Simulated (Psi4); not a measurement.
**FHSb (SMILES [F][SbH]) at URPBE/def2-SVP (density fitting, core potential)**

Aim: a structure relaxation of FHSb. The job is set up through a Python script.

Program for the calculation: Psi4 1.11.

## 1. The structure to begin with

The species is FHSb (3 atoms), typed as a doublet with charge 0. SMILES: `[F][SbH]`. Geometry: relaxed at PBE0-D4/def2-TZVP. The run starts from this shape.

Bond lengths: F1–Sb2 1.920 Å, Sb2–H3 1.720 Å. Angles: F1–Sb2–H3 93.1°.

## 2. A geometry optimisation at URPBE/def2-SVP (density fitting, core potential)

The input, fhsb.xyz:

```xyz
3
FHSb
F     -0.826200     1.100300    -0.341200
Sb    -0.323800    -0.751300    -0.255900
H      1.139000    -0.413700     0.583800
```

The input, calc.py:

```python
import psi4

psi4.set_memory(1600000000)
psi4.set_num_threads(1)
psi4.set_output_file('fhsb.out', False)

with open('fhsb.xyz') as f:
    atoms = ''.join(f.readlines()[2:])
mol = psi4.geometry('0 2\n' + atoms + '')

psi4.set_options({
    'reference': 'uks',
    'scf_type': 'mem_df',
    'geom_maxiter': 50,
    'g_convergence': 'molpro',
})

e, wfn = psi4.optimize('rpbe/def2-SVP', return_wfn=True)
print('E =', round(e, 9))
mol.save_xyz_file('final.xyz', False)
```

On the command line:

```
python calc.py
```

fhsb.out:

```text
Psi4 1.11 release

gradient() will perform analytic gradient computation.

   => Loading Basis Set <=

    Name: DEF2-SVP
    Role: ORBITAL
    Keyword: BASIS

    !!!  WARNING: ECP capability is in beta. Please check occupations closely.  !!!

         ---------------------------------------------------------
                                   SCF
                              UKS Reference
                        1 Threads,   1525 MiB Core
         ---------------------------------------------------------

  ==> Geometry <==

    Molecular point group: cs
    Full point group: Cs

    Geometry (in Angstrom), charge = 0, multiplicity = 2:

       Center              X                  Y                   Z               Mass
    ------------   -----------------  -----------------  -----------------  -----------------
         F           -0.428461919588     1.606068622781     0.000000000000    18.998403162730
         SB           0.052829208734    -0.253087976271     0.000000000000   120.903812000000
         H            1.739230036195     0.085889809342     0.000000000000     1.007825032230

  Running in cs symmetry.

  Rotational constants: A =      5.72359  B =      0.27779  C =      0.26493 [cm^-1]
  Rotational constants: A = 171588.85356  B =   8327.80268  C =   7942.33366 [MHz]
  Nuclear repulsion =   65.913226771354076

  Charge       = 0
  Multiplicity = 2
  Electrons    = 33
  Nalpha       = 17
  Nbeta        = 16

  ==> Algorithm <==

  SCF Algorithm Type is MEM_DF.
  DIIS enabled.
  MOM disabled.
  Fractional occupation disabled.
  Guess Type is SAD.
  Energy threshold   = 1.00e-08
  Density threshold  = 1.00e-08
  Integral threshold = 1.00e-12

  ==> Primary Basis <==

  Basis Set: DEF2-SVP
    Blend: DEF2-SVP
    Number of shells: 19
    Number of basis functions: 45
    Number of Cartesian functions: 48
    Spherical Harmonics?: true
    Max angular momentum: 2

  Core potential: DEF2-SVP
    Number of shells: 4
    Number of ECP primitives: 18
    Number of ECP core electrons: 28
    Max angular momentum: 3

  ==> DFT Potential <==

   => LibXC <=

    Version 7.1.2

   => Composite Functional: RPBE <=

    RPBE GGA Exchange-Correlation Functional

    Deriv               =              1
    GGA                 =           TRUE
    Meta                =          FALSE

    Exchange Hybrid     =          FALSE
    MP2 Hybrid          =          FALSE

   => Exchange Functionals <=

    1.0000    XC_GGA_X_RPBE

   => Correlation Functionals <=

    1.0000     XC_GGA_C_PBE

   => LibXC Density Thresholds  <==

    XC_GGA_C_PBE:  1.00E-12
    XC_GGA_X_RPBE:  1.00E-15

   => Molecular Quadrature <=

    Radial Scheme          =       TREUTLER
    Pruning Scheme         =           NONE
    Nuclear Scheme         =       TREUTLER

    Blocking Scheme        =         OCTREE
    BS radius alpha        =              1
    Pruning alpha          =              1
    Radial Points          =             75
    Spherical Points       =            302
    Total Points           =          64434
    Total Blocks           =            542
    Max Points             =            256
    Max Functions          =             45
    Weights Tolerance      =       1.00E-15

   => Loading Basis Set <=

    Name: (DEF2-SVP AUX)
    Role: JKFIT
    Keyword: DF_BASIS_SCF

  ==> Integral Setup <==

  DFHelper Memory: AOs need 0.006 GiB; user supplied 1.044 GiB.
  SCF_SUBTYPE=INCORE selected. In-core MEM_DF algorithm will be used.
  Using in-core AOs.

  ==> MemDFJK: Density-Fitted J/K Matrices <==

    J tasked:                   Yes
    K tasked:                    No
    wK tasked:                   No
    Memory [MiB]:              1068
    Algorithm:                 Core
    Schwarz Cutoff:           1E-12
    Mask sparsity (%):       0.0000
    Fitting Condition:        1E-10

   => Auxiliary Basis Set <=

  Basis Set: (DEF2-SVP AUX)
    Blend: DEF2-UNIVERSAL-JKFIT
    Number of shells: 77
    Number of basis functions: 313
    Number of Cartesian functions: 422
    Spherical Harmonics?: true
    Max angular momentum: 5

  Cached 100.0% of DFT collocation blocks in 0.074 [GiB].

  Minimum eigenvalue in the overlap matrix is 3.7818039817E-02.
  Reciprocal condition number of the overlap matrix is 1.1016688061E-02.
    Using symmetric orthogonalization.

  ==> Pre-Iterations <==

  SCF Guess: Superposition of Atomic Densities via on-the-fly atomic UHF (no occupation information).

   -------------------------
    Irrep   Nso     Nmo
   -------------------------
     A'        32      32
     A"        13      13
   -------------------------
    Total      45      45
   -------------------------

  ==> Iterations <==

                           Total Energy        Delta E     RMS |[F,P]|

[... 3 lines left out ...]
   @DF-UKS iter   3:  -340.62443237073205   -4.06510e-01   6.03846e-03 ADIIS/DIIS
[... 3 lines left out ...]
   @DF-UKS iter   7:  -340.64629852251966   -6.23933e-06   9.99752e-06 DIIS
[... 3 lines left out ...]
   @DF-UKS iter  11:  -340.64629862464432   -1.02034e-10   5.73239e-08 DIIS
[... 11 lines left out ...]
   @S^2 Expected:                7.500000000E-01
[... 42 lines left out ...]
    Final Occupation by Irrep:
[... 12 lines left out ...]
    Two-Electron Energy =                 315.1057278655458731
[... 3 lines left out ...]
    Total Energy =                       -340.6462986246474429
[... 103 lines left out ...]
    Weights Tolerance      =       1.00E-15
[... 48 lines left out ...]
	  Convergence Criteria     1.00e-06 *    3.00e-04 *             o    3.00e-04 *             o~
[... 130 lines left out ...]
   @DF-UKS iter   0:  -340.61828661302530   -3.40618e+02   3.67876e-03
[... 3 lines left out ...]
   @DF-UKS iter   4:  -340.64797990778931   -1.08686e-04   2.30102e-05 DIIS
[... 3 lines left out ...]
   @DF-UKS iter   8:  -340.64798045591800   -2.37549e-10   9.89219e-08 DIIS
[... 11 lines left out ...]
   @Spin Contamination Metric:   2.646847919E-03
[... 3 lines left out ...]
   @S   Observed:                5.000000000E-01
[... 13 lines left out ...]
    One-Electron Energy =                -686.5169008620173372
[... 3 lines left out ...]
    VV10 Nonlocal Energy =                  0.0000000000000000
[... 26 lines left out ...]
 Dipole Z            :          0.0000000            0.0000000            0.0000000
[... 87 lines left out ...]
	   Step    Total Energy     Delta E     Max Force     RMS Force      Max Disp      RMS Disp
[... 87 lines left out ...]
   @DF-UKS iter   0:  -340.65438856425442   -3.40654e+02   7.01743e-04
[... 3 lines left out ...]
   @DF-UKS iter   4:  -340.64812079150431   -3.67706e-06   5.04350e-06 DIIS
[... 3 lines left out ...]
   @DF-UKS iter   8:  -340.64812081454272   -9.66338e-12   1.97731e-08 DIIS
[... 11 lines left out ...]
   @S^2 Expected:                7.500000000E-01
[... 4 lines left out ...]
    Final Occupation by Irrep:
[... 12 lines left out ...]
    Two-Electron Energy =                 313.1445834527544321
[... 3 lines left out ...]
    Total Energy =                       -340.6481208145435176
[... 66 lines left out ...]
    Weights Tolerance      =       1.00E-15
[... 48 lines left out ...]
	  Convergence Criteria     1.00e-06 *    3.00e-04 *             o    3.00e-04 *             o
[... 86 lines left out ...]
   @DF-UKS iter   1:  -340.64812277185399    7.32061e-04   2.83114e-05 DIIS
[... 3 lines left out ...]
   @DF-UKS iter   5:  -340.64812335237610   -1.07855e-09   3.36860e-07 DIIS
[... 3 lines left out ...]
  Energy and wave function converged.
[... 11 lines left out ...]
   @S   Expected:                5.000000000E-01
[... 13 lines left out ...]
    Nuclear Repulsion Energy =             63.9928915816473136
[... 3 lines left out ...]
    Empirical Dispersion Energy =           0.0000000000000000
[... 26 lines left out ...]
 Dipole Y            :        -17.8169640           16.8860738           -0.9308902
[... 83 lines left out ...]
	Measures of convergence in internal coordinates in au.
[... 75 lines left out ...]
   @DF-UKS iter   0:  -340.64824492496598   -3.40648e+02   1.37200e-05
[... 3 lines left out ...]
   @DF-UKS iter   4:  -340.64812338128002   -1.76306e-09   1.57274e-07 DIIS
[... 11 lines left out ...]
   @Spin Contamination Metric:   2.616121042E-03
[... 3 lines left out ...]
   @S   Observed:                5.000000000E-01
[... 15 lines left out ...]
      13Ap    -0.085229    14Ap    -0.016185    15Ap     0.154018
      16Ap     0.229589     6App    0.242154    17Ap     0.267306
       7App    0.273127     8App    0.313142    18Ap     0.313693
[... 5 lines of this table left out ...]
      13App   17.916522    30Ap    18.246200    31Ap    18.500630
      32Ap    54.228067

    Beta Occupied:

       1Ap   -24.228192     2Ap    -5.528483     3Ap    -3.801047
       1App   -3.793288     4Ap    -3.793104     5Ap    -1.240710
       6Ap    -1.234550     2App   -1.233355     7Ap    -1.227682
       3App   -1.226990     8Ap    -0.984715     9Ap    -0.497893
      10Ap    -0.346046    11Ap    -0.313221     4App   -0.305263
      12Ap    -0.253688

    Beta Virtual:

       5App   -0.136846    13Ap    -0.072892    14Ap    -0.006007
      15Ap     0.173754    16Ap     0.234170     6App    0.265691
      17Ap     0.272119     7App    0.312236    18Ap     0.322362
[... 6 lines of this table left out ...]
      31Ap    18.503896    32Ap    54.230184

    Final Occupation by Irrep:
             Ap   App
    DOCC [    12,    4 ]
    SOCC [     0,    1 ]
    NA   [    12,    5 ]
    NB   [    12,    4 ]

  @DF-UKS Final Energy:  -340.64812338130821

   => Energetics <=

    Nuclear Repulsion Energy =             64.0012749228367426
    One-Electron Energy =                -687.6094668895266295
    Two-Electron Energy =                 313.2195456526130215
    DFT Exchange-Correlation Energy =     -30.2594770672313302
    Empirical Dispersion Energy =           0.0000000000000000
    VV10 Nonlocal Energy =                  0.0000000000000000
    Total Energy =                       -340.6481233813082099

  UHF NO Occupations:
  HONO-2 :   11 Ap 1.9996914
  HONO-1 :   12 Ap 1.9991617
  HONO-0 :    5App 1.0000000
  LUNO+0 :   13 Ap 0.0008383
  LUNO+1 :   14 Ap 0.0003086
  LUNO+2 :   15 Ap 0.0000961
  LUNO+3 :    6App 0.0000354

Computation Completed

Properties will be evaluated at   0.000000,   0.000000,   0.000000 [a0]

Properties computed using the SCF density matrix

 Multipole Moments:

 ------------------------------------------------------------------------------------
     Multipole            Electronic (a.u.)      Nuclear  (a.u.)        Total (a.u.)
 ------------------------------------------------------------------------------------

 L = 1.  Multiply by 2.5417464519 to convert [e a0] to [Debye]
 Dipole X            :          2.1654493           -2.0142454            0.1512039
 Dipole Y            :        -17.8142212           16.8837905           -0.9304307
 Dipole Z            :          0.0000000            0.0000000            0.0000000
 Magnitude           :                                                    0.9426367

 ------------------------------------------------------------------------------------

	total time  =          3 seconds =       0.05 minutes

         ------------------------------------------------------------
                                   SCF GRAD
         ------------------------------------------------------------

  ==> Geometry <==

    Molecular point group: cs
    Full point group: Cs

    Geometry (in Angstrom), charge = 0, multiplicity = 2:

       Center              X                  Y                   Z               Mass
    ------------   -----------------  -----------------  -----------------  -----------------
         F           -0.465564946942     1.649245087213     0.000000000000    18.998403162730
         SB           0.058290301578    -0.259692002962     0.000000000000   120.903812000000
         H            1.783514835970     0.064227441156     0.000000000000     1.007825032230

  Nuclear repulsion =   64.001274922836743

   => Molecular Quadrature <=

    Radial Scheme          =       TREUTLER
    Pruning Scheme         =           NONE
    Nuclear Scheme         =       TREUTLER

    Blocking Scheme        =         OCTREE
    BS radius alpha        =              1
    Pruning alpha          =              1
    Radial Points          =             75
    Spherical Points       =            302
    Total Points           =          64473
    Total Blocks           =            543
    Max Points             =            253
    Max Functions          =             45
    Weights Tolerance      =       1.00E-15

  -Total Gradient:
     Atom            X                  Y                   Z
    ------   -----------------  -----------------  -----------------
       1        0.000055632452     0.000036440132     0.000000000000
       2        0.000022104259    -0.000012646293     0.000000000000
       3        0.000021564417    -0.000038600791     0.000000000000

	total time  =          2 seconds =       0.03 minutes

    			-----------------------------------------

    			 OPTKING 3.0: for geometry optimizations

    			        with contributions from

    			-----------------------------------------

	                            ===> Fragment 1 <==

	 Z (Atomic Numbers)          Masses                          Geom
	       9.000000            18.998403         -0.87979024  3.11662153  0.00000000
	      51.000000            120.903812         0.11015271 -0.49074676  0.00000000
	       1.000000             1.007825          3.37035458  0.12137227  0.00000000

	 - Coordinate -           - BOHR/RAD -       - ANG/DEG -
	 R(1,2)           =         3.740734           1.979511
	 R(2,3)           =         3.317168           1.755370
	 B(1,2,3)         =         1.653031          94.711718

	        --- Internal Coordinate Step in ANG or DEG, aJ/ANG or AJ/DEG ---
	-------------------------------------------------------------------------------
	           Coordinate      Previous         Force          Change          New
	           ----------      --------        ------          ------        ------
	               R(1,2)       1.97951       -0.00016       -0.00004       1.97947
	               R(2,3)       1.75537        0.00001        0.00001       1.75538
	             B(1,2,3)      94.71172       -0.00000       -0.00094      94.71077
	-------------------------------------------------------------------------------

	                                 ==> Convergence Check <==

	Measures of convergence in internal coordinates in au.

	Criteria marked as inactive (o), active & met (*), and active & unmet ( ).

	----------------------------------------------------------------------------------------------
	   Step    Total Energy     Delta E     Max Force     RMS Force      Max Disp      RMS Disp
	----------------------------------------------------------------------------------------------
	  Convergence Criteria     1.00e-06 *    3.00e-04 *             o    3.00e-04 *             o
	----------------------------------------------------------------------------------------------
	     5    -340.64812338   -2.88e-08 *    1.96e-05 *    1.15e-05 o    8.38e-05 *    5.12e-05 o  ~
	----------------------------------------------------------------------------------------------

Next Geometry in Ang
	Fragment 1 (Ang)

	    F  -0.4655428287   1.6492195815   0.0000000000
	   Sb   0.0582733054  -0.2596822644   0.0000000000
	    H   1.7835097139   0.0642432083   0.0000000000

    Final optimized geometry and variables:
    Molecular point group: cs
    Full point group: Cs

    Geometry (in Angstrom), charge = 0, multiplicity = 2:

    F           -0.465564946942     1.649245087213     0.000000000000
    SB           0.058290301578    -0.259692002962     0.000000000000
    H            1.783514835970     0.064227441156     0.000000000000

[set-up sections that repeat, and orbital energies of the middle runs, are left out above]
```

On the terminal:

```text
Optimizer: Optimization complete!
E = -340.648123381
```

Run time: 26 s. Hardware: 1 thread of AMD EPYC 7R43 (Zen 3), shared host; peak memory 0.3 GiB.

Step by step:

```tsv
step	energy from the first frame kept (eV)	largest force (eV/Å)
0	0.0000	1.4282
1	-0.0458	0.3627
2	-0.0496	0.0547
3	-0.0497	0.0072
4	-0.0497	0.0034
```

After the run. Bond lengths: F1–Sb2 1.980 Å, Sb2–H3 1.755 Å. Angles: F1–Sb2–H3 94.7°.

## 3. Results

At URPBE/def2-SVP (density fitting, core potential):

| quantity | value |
| --- | --- |
| total energy at the end | -340.64812 Eh |
| dipole moment | 2.40 D |
| HOMO energy (highest over α and β) | -5.05 eV |
| LUMO energy (lowest over α and β) | -3.72 eV |
| ⟨S²⟩ | 0.753 |

**Reading.** At the final geometry: Bond lengths: F1–Sb2 1.980 Å, Sb2–H3 1.755 Å. Angles: F1–Sb2–H3 94.7°. The optimisation took 5 steps and changed the energy by -0.050 eV.
